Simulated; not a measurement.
# ZrZn: the cost of one run

Program: an electronic-structure code. Level of theory: DFT PBE, scalar-relativistic, plane waves, PAW. These are calculated values, not measurements.

2 further runs of the same task are left out: 1 that didn't finish, 1 set aside as unsound or not needed.

### Step 1. The starting structure

The structure is cubic, space group Pm-3m (No. 221). The conventional cell has a = 4.579 Å, b = 4.579 Å, c = 4.579 Å, α = 90.00°, β = 90.00°, γ = 90.00°. Zr (site symmetry 4/mmm) is surrounded by 4 Zn at 2.29 Å. Zn (site symmetry 4/mmm) has 4 Zr at 2.29 Å as nearest neighbours.

As a file:

```cif
data_structure
_symmetry_space_group_name_H-M 'Pm-3m'
_symmetry_Int_Tables_number 221
_cell_length_a 4.5789
_cell_length_b 4.5789
_cell_length_c 4.5789
_cell_angle_alpha 90.000
_cell_angle_beta 90.000
_cell_angle_gamma 90.000
_cell_volume 96.00
loop_
_atom_site_label
_atom_site_type_symbol
_atom_site_symmetry_multiplicity
_atom_site_Wyckoff_symbol
_atom_site_fract_x
_atom_site_fract_y
_atom_site_fract_z
_atom_site_occupancy
Zr1 Zr 3 d 0.00000 0.50000 0.00000 1
Zn1 Zn 3 c 0.50000 0.00000 0.50000 1
```

The cell is invented: species swapped into a database cell of NbO (Pm-3m, No. 221), with Zn on the Nb sites and Zr on the O sites. Its size is a rough estimate.

### Step 2. The guess as it stands, on a coarse mesh

Input file input.yaml:

```yaml
crystal:
  lattice:
    - [4.5789282, 0.0, 0.0]
    - [0.0, 4.5789282, 0.0]
    - [0.0, 0.0, 4.5789282]
  atoms:
    - { symbol: Zr, position: [0.0, 0.5, 0.0] }
    - { symbol: Zr, position: [0.0, 0.0, 0.5] }
    - { symbol: Zr, position: [0.5, 0.0, 0.0] }
    - { symbol: Zn, position: [0.5, 0.0, 0.5] }
    - { symbol: Zn, position: [0.5, 0.5, 0.0] }
    - { symbol: Zn, position: [0.0, 0.5, 0.5] }
basis:
  ecutwfc: 420
kpoints:
  mp_grid: { grid: [4, 4, 4] }
hamiltonian:
  xc: pbe
scf:
  occupations: { method: gaussian, width: 0.1 }
  lower_state_search: "off"
output:
  forces: true
  stress: true
  eigenvalues: true
```

The run is started by

```
dft run input.yaml --threads 1 --pin off --max-ram 2048MiB --backend cpu --events-out ev --progress --plain --runs-dir out
```

**Question.** How long does this run take on 1 thread of Intel Xeon 6975P-C (Granite Rapids), shared host, and how much memory does it need?

About 1.6 s, with a peak of 0.42 GiB.
